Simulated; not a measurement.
# ScNiC2: one candidate structure, part 3 of 3

Aim: relax ScNiC2 from this start, LiRhO2 type (R-3m, No. 166), and see where it ends.

DFT PBE, scalar-relativistic, plane waves, PAW.

### Step 4. The relaxation


Contents of input.yaml:

```yaml
crystal:
  lattice:
    - [1.6015792371, 0.9246722037, 4.440366928]
    - [-1.6015792371, 0.9246722037, 4.440366928]
    - [0.0, -1.8493444073, 4.440366928]
  atoms:
    - { symbol: Sc, position: [0.5, 0.5, 0.5] }
    - { symbol: Ni, position: [0.0, 0.0, 0.0] }
    - { symbol: C, position: [0.2701497971, 0.2701497971, 0.2701497971] }
    - { symbol: C, position: [0.7298502029, 0.7298502029, 0.7298502029] }
basis:
  ecutwfc: 420
kpoints:
  mp_grid: { grid: [18, 18, 18] }
hamiltonian:
  xc: pbe
scf:
  occupations: { method: gaussian, width: 0.1 }
output:
  forces: true
  stress: true
  eigenvalues: true
relax:
  adjacent_minimum: "off"
  f_tol: 0.01
  max_steps: 80
  cell: { stress_tol: 0.05 }
```

Run with:

```sh
$ dft run input.yaml --threads 1 --pin off --max-ram 2560MiB --backend cpu --events-out ev --progress --plain --runs-dir out
```

The log of the run:

```text
Warning: RAYON_NUM_THREADS=1 ignored (pool sized by the plan → 1); use --threads N
basis.fft_grid_basis auto: the FFT boxes are laid along the combinations [[1, 0, -1], [0, 1, -1], [0, 0, 1]] of the cell's own vectors, 3.203, 3.203 and 4.810 Å long. The dense box has 24×24×36 points. Along the cell's own vectors, as sized, it would have 36×36×36, 2.25 times as many. Of the 12 symmetry operations that the crystal satisfies within crystal.symmetry.tolerance (time reversal apart; of a slab, those that keep its plane) the dense box along the cell's own vectors carries 12, and the one as laid loses 8 of those. basis.fft_grid_basis: typed keeps the cell's own vectors: state it where this run's energies or levels are differenced outside the engine with another run's, or held beside a run that keeps those vectors.
Engine: dft, aarch64-unknown-linux-gnu
Pseudopotentials: kind: paw
Pseudopotential: Sc, paw, valence charge 11, recommended cutoff 420 eV (normal), Sc.paw
Pseudopotential: Ni, paw, valence charge 18, recommended cutoff 420 eV (normal), Ni.paw
Pseudopotential: C, paw, valence charge 4, recommended cutoff 420 eV (normal), C.paw
Functional definition: PBE
  parameter kappa = 0.804
  parameter beta = 0.06672455060314922
  exchange = pbe_x(kappa = kappa, mu = beta*pi^2/3)
  correlation = pbe_c(beta = beta)
Crystal: 4 atoms, lattice volume = 39.455 Å³
Basis set: ecut = 420 eV, 777 PW (Γ), FFT grids on a1−a3, a2−a3, a3, exchange–correlation on 48×48×72 points (8 copies of the dense FFT grid, shifted against one another)
Bands: 23, of which v1, the nominal top of the filled ones, is band 19 counted from 1 (18 counted from 0)
Symmetry: 12 space group operations
Space group: R-3m (ITA 166), of the structure as read, at distance tolerance 3.4e-5 Å
k-points: 580 of 5832
Non-local potential: Sc, projectors of the file, l = 0: 3, l = 1: 2, l = 2: 3, l = 3: 1
Non-local potential: Ni, projectors of the file, l = 0: 3, l = 1: 2, l = 2: 3, l = 3: 1
Non-local potential: C, projectors of the file, l = 0: 2, l = 1: 2, l = 2: 1
PAW form: soft (Blöchl's): semilocal exchange-correlation on the pseudo side does not see the compensation charge
PAW one-centre angular grid: Sc, 590 points (default); XC on 64 Gauss nodes
PAW one-centre angular grid: Ni, 590 points (default); XC on 64 Gauss nodes
PAW one-centre angular grid: C, 110 points (default); XC on 64 Gauss nodes
Initial density: superposition of atomic densities (neutral atoms: chi_scale 0, normalization atom), corrected by the library's trained network
Initial wavefunctions: pseudopotential atomic-orbital guess
Functional: x = pbe(κ = 0.804, μ = 0.2195149727645171), c = pbe(β = 0.06672455060314922)
SCF iter   1: F=—  HF=-8476.703684 eV  |F-HF|=—  |Δ(HF+E_count)|=         —  Δρ=2.50e-2  dr2=1.80e-1  ethr=1.77e-3  ⟨swp⟩=3.9  Hψ=47497  notcnv=0
preconditioner: auto → Kerker (q_TF=auto, 2.699 Å⁻¹)  [metal: Δε(μ)=0.008 eV  Ē_g=12.201 eV  σ=0.100 eV  W_gap=0.05  n_scr=14 (ndim 8)  ℏωp=30.7 eV  f_vac=0.000  D(μ)=1.53/eV (n_scr^D=14)]
SCF iter   2: F=—  HF=-8476.688832 eV  |F-HF|=—  |Δ(HF+E_count)|=   1.49e-2  Δρ=7.96e-3  dr2=2.15e-2  ethr=4.88e-4  ⟨swp⟩=2.0  Hψ=19812  notcnv=0  defer=52
SCF iter   3: F=—  HF=-8476.686214 eV  |F-HF|=—  |Δ(HF+E_count)|=   2.62e-3  Δρ=2.44e-3  dr2=2.54e-3  ethr=5.80e-5  ⟨swp⟩=1.0  Hψ=13183  notcnv=0  defer=52
SCF iter   4: F=—  HF=-8476.686038 eV  |F-HF|=—  |Δ(HF+E_count)|=   1.77e-4  Δρ=4.96e-4  dr2=3.93e-5  ethr=6.86e-6  ⟨swp⟩=1.1  Hψ=13272  notcnv=0  defer=52
SCF iter   5: F=—  HF=-8476.686051 eV  |F-HF|=—  |Δ(HF+E_count)|=   1.34e-5  Δρ=7.41e-5  dr2=2.02e-6  ethr=1.06e-7  ⟨swp⟩=2.0  Hψ=22084  notcnv=0  defer=52
SCF iter   6: F=—  HF=-8476.686051 eV  |F-HF|=—  |Δ(HF+E_count)|=   1.24e-7  Δρ=3.22e-5  dr2=4.38e-7  ethr=5.46e-9  ⟨swp⟩=2.7  Hψ=20452  notcnv=0  defer=52
SCF iter   7: F=-8476.686051 eV  HF=-8476.686051 eV  |F-HF|=1.77e-8  |Δ(HF+E_count)|=   4.01e-8  Δρ=6.89e-6  dr2=2.79e-8  ethr=2.70e-10  ⟨swp⟩=4.8  Hψ=48523  notcnv=0
SCF 1 converged in 7 iterations: F = -8476.686051 eV  dr2 = 2.79e-8
relax step   1: F+E_penalty+E_count = -8476.68605101 eV  Δ(F+E_penalty+E_count) = +0.000e0 eV  max|allowed force component| = 7.119e-2 eV/Å  Δτ_max = 0.0000 Å  P = -0.023 GPa  Ω = 39.455 Å³  (7 SCF iters, dr2 threshold 1.00e-7 eV, accepted)
Crystal: 4 atoms, lattice volume = 39.380 Å³
Basis set: ecut = 420 eV, 771 PW (Γ), FFT grids on a1−a3, a2−a3, a3, exchange–correlation on 48×48×72 points (8 copies of the dense FFT grid, shifted against one another)
Initial density: handed on by an earlier stage of this run
Initial wavefunctions: those handed on with the density
iter 1 solved again at ethr=6.49e-6 eV; its pass at ethr=3.10e-3 eV (dr2=2.40e-3 eV) is discarded
SCF iter   1: F=—  HF=-8476.689624 eV  |F-HF|=—  |Δ(HF+E_count)|=         —  Δρ=2.68e-3  dr2=2.44e-3  ethr=6.49e-6  ⟨swp⟩=2.0  Hψ=78437  notcnv=0
preconditioner: auto → Kerker (q_TF=auto, 2.700 Å⁻¹)  [metal: Δε(μ)=0.003 eV  Ē_g=12.194 eV  σ=0.100 eV  W_gap=0.01  n_scr=14 (ndim 8)  ℏωp=30.7 eV  f_vac=0.000  D(μ)=1.58/eV (n_scr^D=14)]
SCF iter   2: F=—  HF=-8476.689472 eV  |F-HF|=—  |Δ(HF+E_count)|=   1.52e-4  Δρ=1.06e-3  dr2=5.15e-4  ethr=6.49e-6  ⟨swp⟩=1.0  Hψ=13340  notcnv=0
SCF iter   3: F=—  HF=-8476.689409 eV  |F-HF|=—  |Δ(HF+E_count)|=   6.24e-5  Δρ=4.09e-4  dr2=9.04e-5  ethr=1.39e-6  ⟨swp⟩=1.0  Hψ=13345  notcnv=0
SCF iter   4: F=—  HF=-8476.689397 eV  |F-HF|=—  |Δ(HF+E_count)|=   1.28e-5  Δρ=1.13e-4  dr2=3.72e-6  ethr=2.44e-7  ⟨swp⟩=1.1  Hψ=13385  notcnv=0
iter 5 did not close the SCF: its close was put off for the readings that it lacked (scf_convergence_deferred on its scf_iter line)
SCF iter   5: F=-8476.689396 eV  HF=-8476.689396 eV  |F-HF|=1.84e-7  |Δ(HF+E_count)|=   5.72e-7  Δρ=2.80e-5  dr2=2.43e-7  ethr=1.01e-8  ⟨swp⟩=2.0  Hψ=18501  notcnv=0
SCF iter   6: F=-8476.689396 eV  HF=-8476.689396 eV  |F-HF|=1.06e-8  |Δ(HF+E_count)|=   3.21e-8  Δρ=8.24e-6  dr2=2.93e-8  ethr=6.58e-10  ⟨swp⟩=2.9  Hψ=49729  notcnv=0
SCF 2 converged in 6 iterations: F = -8476.689396 eV  dr2 = 2.93e-8
relax step   2: F+E_penalty+E_count = -8476.68939608 eV  Δ(F+E_penalty+E_count) = -3.345e-3 eV  max|allowed force component| = 7.530e-2 eV/Å  Δτ_max = 0.0045 Å  P = +0.068 GPa  Ω = 39.380 Å³  energy of the carried Pulay correction = +1.318e-4 eV  (6 SCF iters, dr2 threshold 4.00e-7 eV, accepted)
Crystal: 4 atoms, lattice volume = 39.416 Å³
iter 1 solved again at ethr=9.01e-6 eV; its pass at ethr=3.10e-3 eV (dr2=3.33e-3 eV) is discarded
SCF iter   1: F=—  HF=-8476.690517 eV  |F-HF|=—  |Δ(HF+E_count)|=         —  Δρ=2.89e-3  dr2=3.34e-3  ethr=9.01e-6  ⟨swp⟩=2.2  Hψ=76682  notcnv=0
preconditioner: auto → Kerker (q_TF=auto, 2.700 Å⁻¹)  [metal: Δε(μ)=0.007 eV  Ē_g=12.201 eV  σ=0.100 eV  W_gap=0.04  n_scr=14 (ndim 8)  ℏωp=30.7 eV  f_vac=0.000  D(μ)=1.57/eV (n_scr^D=14)]
SCF iter   2: F=—  HF=-8476.690282 eV  |F-HF|=—  |Δ(HF+E_count)|=   2.34e-4  Δρ=1.10e-3  dr2=7.20e-4  ethr=9.01e-6  ⟨swp⟩=1.0  Hψ=13340  notcnv=0
SCF iter   3: F=—  HF=-8476.690185 eV  |F-HF|=—  |Δ(HF+E_count)|=   9.69e-5  Δρ=5.01e-4  dr2=1.42e-4  ethr=1.95e-6  ⟨swp⟩=1.2  Hψ=13625  notcnv=0
SCF iter   4: F=—  HF=-8476.690165 eV  |F-HF|=—  |Δ(HF+E_count)|=   2.05e-5  Δρ=1.44e-4  dr2=5.79e-6  ethr=3.85e-7  ⟨swp⟩=1.2  Hψ=13569  notcnv=0
SCF iter   5: F=—  HF=-8476.690164 eV  |F-HF|=—  |Δ(HF+E_count)|=   1.19e-6  Δρ=3.87e-5  dr2=3.67e-7  ethr=1.56e-8  ⟨swp⟩=2.0  Hψ=19156  notcnv=0
SCF iter   6: F=-8476.690164 eV  HF=-8476.690164 eV  |F-HF|=1.97e-8  |Δ(HF+E_count)|=   7.88e-8  Δρ=1.06e-5  dr2=4.67e-8  ethr=9.58e-10  ⟨swp⟩=5.3  Hψ=59975  notcnv=0
SCF 3 converged in 6 iterations: F = -8476.690164 eV  dr2 = 4.67e-8
relax step   3: F+E_penalty+E_count = -8476.69016360 eV  Δ(F+E_penalty+E_count) = -7.675e-4 eV  max|allowed force component| = 9.536e-3 eV/Å  Δτ_max = 0.0081 Å  P = -0.312 GPa  Ω = 39.416 Å³  energy of the carried Pulay correction = +6.967e-5 eV  (6 SCF iters, dr2 threshold 3.54e-7 eV, accepted)
[... 12 lines left out ...]
relax step   4: F+E_penalty+E_count = -8476.69030108 eV  Δ(F+E_penalty+E_count) = -1.375e-4 eV  max|allowed force component| = 6.205e-3 eV/Å  Δτ_max = 0.0002 Å  P = -0.058 GPa  Ω = 39.371 Å³  energy of the carried Pulay correction = +1.493e-4 eV  (6 SCF iters, dr2 threshold 3.35e-7 eV, accepted)
[... 12 lines left out ...]
relax step   5: F+E_penalty+E_count = -8476.69032273 eV  Δ(F+E_penalty+E_count) = -2.165e-5 eV  max|allowed force component| = 1.203e-4 eV/Å  Δτ_max = 0.0004 Å  P = +0.000 GPa  Ω = 39.362 Å³  energy of the carried Pulay correction = +1.647e-4 eV  (6 SCF iters, dr2 threshold 1.87e-8 eV, accepted)
[... 17 lines left out ...]
relax step   6: F+E_penalty+E_count = -8476.69029875 eV  Δ(F+E_penalty+E_count) = +2.399e-5 eV  max|allowed force component| = 1.774e-4 eV/Å  Δτ_max = 0.0000 Å  P = +0.001 GPa  Ω = 39.362 Å³  stress off target by 5.05e-2 GPa  SCF on the basis re-selected at this cell (its energy is not comparable with the rows above)  (8 SCF iters)
[... 12 lines left out ...]
relax step   7: F+E_penalty+E_count = -8476.69030455 eV  Δ(F+E_penalty+E_count) = -5.802e-6 eV  max|allowed force component| = 7.461e-6 eV/Å  Δτ_max = 0.0002 Å  P = -0.000 GPa  Ω = 39.359 Å³  energy of the carried Pulay correction = +2.412e-6 eV  (6 SCF iters, dr2 threshold 6.39e-9 eV, accepted)
iter 1 solved again at ethr=1.63e-8 eV; its pass at ethr=3.10e-3 eV (dr2=6.04e-6 eV) is discarded
SCF iter   1: F=—  HF=-8476.690310 eV  |F-HF|=—  |Δ(HF+E_count)|=         —  Δρ=1.63e-6  dr2=4.29e-10  ethr=1.63e-8  ⟨swp⟩=3.1  Hψ=90406  notcnv=0
SCF iter   2: F=—  HF=-8476.690302 eV  |F-HF|=—  |Δ(HF+E_count)|=   8.06e-6  Δρ=7.12e-7  dr2=6.40e-11  ethr=1.16e-12  ⟨swp⟩=3.1  Hψ=32179  notcnv=0
iter 3 did not close the SCF: its close was put off for the readings that it lacked (scf_convergence_deferred on its scf_iter line)
SCF iter   3: F=-8476.690302 eV  HF=-8476.690302 eV  |F-HF|=1.82e-11  |Δ(HF+E_count)|=  9.82e-11  Δρ=3.93e-7  dr2=3.25e-11  ethr=1.00e-12  ⟨swp⟩=1.0  Hψ=13340  notcnv=0
iter 4 did not close the SCF: its close was put off for the readings that it lacked (scf_convergence_deferred on its scf_iter line)
SCF iter   4: F=-8476.690302 eV  HF=-8476.690302 eV  |F-HF|=0.00e0  |Δ(HF+E_count)|=  3.27e-11  Δρ=7.27e-8  dr2=2.59e-12  ethr=1.00e-12  ⟨swp⟩=1.0  Hψ=13340  notcnv=0
iter 5 did not close the SCF: its close was put off for the readings that it lacked (scf_convergence_deferred on its scf_iter line)
SCF iter   5: F=-8476.690302 eV  HF=-8476.690302 eV  |F-HF|=3.64e-12  |Δ(HF+E_count)|=    0.00e0  Δρ=3.37e-8  dr2=7.08e-13  ethr=1.00e-12  ⟨swp⟩=1.0  Hψ=13340  notcnv=0
iter 6 did not close the SCF: its close was put off for the readings that it lacked (scf_convergence_deferred on its scf_iter line)
SCF iter   6: F=-8476.690302 eV  HF=-8476.690302 eV  |F-HF|=0.00e0  |Δ(HF+E_count)|=    0.00e0  Δρ=8.07e-9  dr2=1.73e-14  ethr=1.00e-12  ⟨swp⟩=1.0  Hψ=13340  notcnv=0
SCF iter   7: F=-8476.690302 eV  HF=-8476.690302 eV  |F-HF|=1.82e-12  |Δ(HF+E_count)|=  1.82e-12  Δρ=2.15e-9  dr2=1.65e-15  ethr=1.00e-12  ⟨swp⟩=1.8  Hψ=31781  notcnv=0
SCF 8 converged in 7 iterations: F = -8476.690302 eV  dr2 = 1.65e-15
relax step   8: F+E_penalty+E_count = -8476.69030175 eV  Δ(F+E_penalty+E_count) = +2.795e-6 eV  max|allowed force component| = 6.716e-6 eV/Å  Δτ_max = 0.0000 Å  P = -0.000 GPa  Ω = 39.359 Å³  stress off target by 2.92e-3 GPa  SCF on the basis re-selected at this cell (its energy is not comparable with the rows above)  (7 SCF iters)
basis re-selected at this cell: Δ(F+E_penalty+E_count) = +2.795e-6 eV, ΔP = -0.000 GPa vs the last step (what re-selecting the basis moved, of the pressure what is left beyond the Pulay correction that the steps carried, after the strain that the cell walked since its last selection, with what the two solves' SCF thresholds leave and, on support functions, any second-order correction that the steps lacked; it is no measure of the basis error at this ecutwfc). This SCF's stress stands 2.92e-3 GPa from its target on what of the cell is left free (relax.cell.stress_tol is 5.00e-2 GPa) and its largest allowed force component is 6.72e-6 eV/Å (relax.f_tol is 1.00e-2 eV/Å): within both
SCF converged after 7 iterations
Free energy (F): -8476.690302 eV
Harris-Foulkes:  -8476.690302 eV  (|F-HF|=1.82e-12)
Internal energy: -8476.682432 eV  (E = F + TS)
E sigma→0 (E₀):  -8476.686367 eV
Entropy (-TS):   -0.007870 eV (-1.968 meV/atom)
Fermi energy:    14.682550 eV
--- Per-component energies (eV) ---
  E_band       = -405.151239
  E_kinetic    = 718.209689
  E_local      = -5024.680354  (includes V_loc(G=0)·N_el)
  E_nonlocal   = 762.849931
  E_hartree    = 2069.990316
  E_xc         = -287.731052
  E_vxc        = -361.130053  (∫ρ·V_xc dr)
  E_paw        = -2775.386518  (= ΣΔE_a)
  E_vpaw       = -640.381561  (= ΣTr[D̂ρ^β])
  E_aug_tail   = 0.000479  (compensation charges beyond the density's cutoff)
  E_ewald      = -3939.934923
  E_smearing   = -0.007870  (= −TS)
  E_closure    = 0.000000  (closes the sum)
  Σ components = -8476.690302   (vs F -8476.690302, Δ=0.00e0)
--- Forces (eV/Å), atoms counted from 1 ---
  atom   1  Sc     0.00000000     0.00000000    -0.00000000
  atom   2  Ni     0.00000000     0.00000000    -0.00000000
  atom   3  C     -0.00000000     0.00000000     0.00000672
  atom   4  C      0.00000000    -0.00000000    -0.00000672
  max |Σ_I F_I| component: 1.16e-18 eV/Å
--- Stress (GPa, compression-positive) ---
        0.000984       0.000000      -0.000000
        0.000000       0.000984      -0.000000
       -0.000000      -0.000000      -0.002916
  P = ⅓ Tr σ = -0.0003 GPa (-0.003 kbar)
--- Band table (eV; the first three rows and the last of 580) ---
  k-point 0: bands = ["-89.3722", "-49.8211", "-49.8211", "-49.6052", "-33.7609", "-12.5966", "-12.2134", "-12.2134", "0.7783", "6.5761", "8.8817", "9.5549", "9.5549", "12.0933", "12.0933", "13.7311", "15.5382", "15.5382", "15.6365", "15.6365", "16.7270", "18.0229", "18.0229"]
  k-point 1: bands = ["-89.3722", "-49.8214", "-49.8212", "-49.6052", "-33.7592", "-12.5940", "-12.2273", "-12.2163", "0.8337", "6.5008", "8.9451", "9.5814", "9.6098", "12.0613", "12.0725", "13.7194", "14.9947", "15.2742", "15.8507", "15.9275", "16.7637", "18.0184", "18.1051"]
  k-point 2: bands = ["-89.3722", "-49.8222", "-49.8214", "-49.6051", "-33.7545", "-12.5867", "-12.2671", "-12.2248", "0.9976", "6.3073", "9.1067", "9.6599", "9.7571", "11.9612", "12.0139", "13.6531", "14.3853", "14.9108", "15.8627", "16.0880", "16.8090", "18.0767", "18.3217"]
  k-point 579: bands = ["-89.3722", "-49.8211", "-49.8211", "-49.6053", "-33.7599", "-12.6314", "-12.2148", "-12.2148", "1.5466", "4.5769", "9.8514", "9.8514", "11.2655", "12.2566", "12.2566", "13.6240", "13.6240", "14.2774", "14.9981", "16.7623", "17.6664", "17.6664", "17.7117"]
--- Relaxed structure (6 steps of the walk, 6 accepted, 2 SCFs on fresh bases) ---
  F+E_penalty+E_count = -8476.69030175 eV   max|allowed force component| = 6.716e-6 eV/Å   (the final SCF, on the basis selected at the relaxed cell)
  cell:  # Å, volume = 39.3593 Å³
    - [1.6100561197492007, 0.9295663341640568, 4.383034358870742]
    - [-1.6100561197492007, 0.9295663341640568, 4.383034358870742]
    - [3.532820531103982e-35, -1.8591326682787592, 4.383034358881209]
  atoms:
    - { symbol: Sc, position: [0.49999999999999994, 0.49999999999999994, 0.5000000000000001] }
    - { symbol: Ni, position: [-2.950381457908507e-20, -2.9503814579085066e-20, -2.950381458033598e-20] }
    - { symbol: C, position: [0.2711606856863128, 0.2711606856863128, 0.27116068568631285] }
    - { symbol: C, position: [0.7288393143136871, 0.7288393143136871, 0.7288393143136872] }
```

Wall time 4 min (1 thread of Arm Neoverse V1, shared host); peak memory 0.72 GiB.

Relaxation path:

| step | energy from step 1 (eV/cell) | largest force component (eV/Å) | pressure (GPa) | volume (Å³) |
| --- | --- | --- | --- | --- |
| 1 | 0.0000 | 0.0712 | -0.02 | 39.46 |
| 2 | -0.0033 | 0.0753 | 0.07 | 39.38 |
| 3 | -0.0041 | 0.0095 | -0.31 | 39.42 |
| 4 | -0.0042 | 0.0062 | -0.06 | 39.37 |
| 5 | -0.0043 | 0.0001 | 0.00 | 39.36 |
| 6 | -0.0042 | 0.0002 | 0.00 | 39.36 |
| 7 | -0.0043 | 0.0000 | 0.00 | 39.36 |
| 8 | -0.0043 | 0.0000 | 0.00 | 39.36 |

Step 1 is the start. Steps 6, 8 each repeat the geometry before them on a plane-wave basis chosen anew, so the energy can jump there without any move.

Lengths and angles in the start's conventional setting:

|  | before | after | change |
| --- | --- | --- | --- |
| a (Å) | 3.203 | 3.220 | +0.5 % |
| b (Å) | 3.203 | 3.220 | +0.5 % |
| c (Å) | 13.321 | 13.149 | -1.3 % |
| volume (Å³/atom) | 9.86 | 9.84 | -0.2 % |
| shortest distance (Å) | 2.032 | 2.031 | 0.0 % |
| space group (0.01 Å) | R-3m | R-3m | same |

The run keeps the 12 symmetry operations of the start, so it could not have lowered the symmetry.

### Step 5. Changed: mp_grid.grid [9, 9, 9], chi_scale 0.3

Contents of input.yaml:

```yaml
crystal:
  lattice:
    - [1.6100561197, 0.9295663342, 4.3830343589]
    - [-1.6100561197, 0.9295663342, 4.3830343589]
    - [0.0, -1.8591326683, 4.3830343589]
  atoms:
    - { symbol: Sc, position: [0.5, 0.5, 0.5] }
    - { symbol: Ni, position: [0.0, 0.0, 0.0] }
    - { symbol: C, position: [0.2711606857, 0.2711606857, 0.2711606857] }
    - { symbol: C, position: [0.7288393143, 0.7288393143, 0.7288393143] }
basis:
  ecutwfc: 420
kpoints:
  mp_grid: { grid: [9, 9, 9] }
hamiltonian:
  xc: pbe
scf:
  occupations: { method: gaussian, width: 0.1 }
  initial_density: { chi_scale: 0.3 }
output:
  forces: true
  eigenvalues: true
  stress: true
```

Run with:

```sh
$ dft run input.yaml --threads 1 --pin off --max-ram 2560MiB --backend cpu --events-out ev --progress --plain --runs-dir out
```

The log of the run (excerpt; [...] marks lines left out):

```text
Warning: RAYON_NUM_THREADS=1 ignored (pool sized by the plan → 1); use --threads N
[...]
[... 5 set-up lines as earlier in the session ...]
[...]
Crystal: 4 atoms, lattice volume = 39.359 Å³
[...]
  atom   1  Sc     0.00000000     0.00000000    -0.00000000
  atom   2  Ni    -0.00000000     0.00000000     0.00000000
  atom   3  C      0.00000000    -0.00000000    -0.01472940
  atom   4  C      0.00000000     0.00000000     0.01472940
[...]
--- Stress (GPa, compression-positive) ---
       -0.116431      -0.000000       0.000000
        0.000000      -0.116431       0.000000
        0.000000       0.000000       0.195442
  P = ⅓ Tr σ = -0.0125 GPa (-0.125 kbar)
--- Band table (eV; the first three rows and the last of 85) ---
[... band rows left out ...]
[...]
```

It took 6 s on 1 thread of Arm Neoverse V1, shared host; peak memory 0.35 GiB.

```tsv
run	ending	energy change	pressure (GPa)	gap (eV)	force (eV/Å)	cycles	time
step 4	converged	0	0.0	0.00	0.00	-	4 min
variant	converged	-0.4 meV/atom	0.0	0.00	0.01	11	6 s
```

Changing the k-point mesh and start leaves the energy as it was (-0.4 meV/atom).

### Step 6. Results

This closing draws on all 3 parts. Changes of volume or cell count from the first structure of part 1.

Formation energies count from the elements, computed with the same settings in runs not shown here.

```
                          quantity                                                                        value
               cell (conventional)  a = 3.220 Å, b = 3.220 Å, c = 13.149 Å, α = 90.00°, β = 90.00°, γ = 120.00°
                       space group                                                               R-3m (No. 166)
                            volume                                                                 9.84 Å³/atom
                   gap on the mesh                                                                 none (metal)
formation energy from the elements                                                               +0.183 eV/atom
```

What this shows: The space group stayed R-3m, and from the first guess the volume went from 10.36 to 9.84 Å³/atom. The formation energy of +0.18 eV/atom is positive, so the elements lie lower than this structure; another structure of the compound can lie lower. A spin-polarised run here lost its starting moments, which speaks against magnetism, though one start doesn't rule it out.
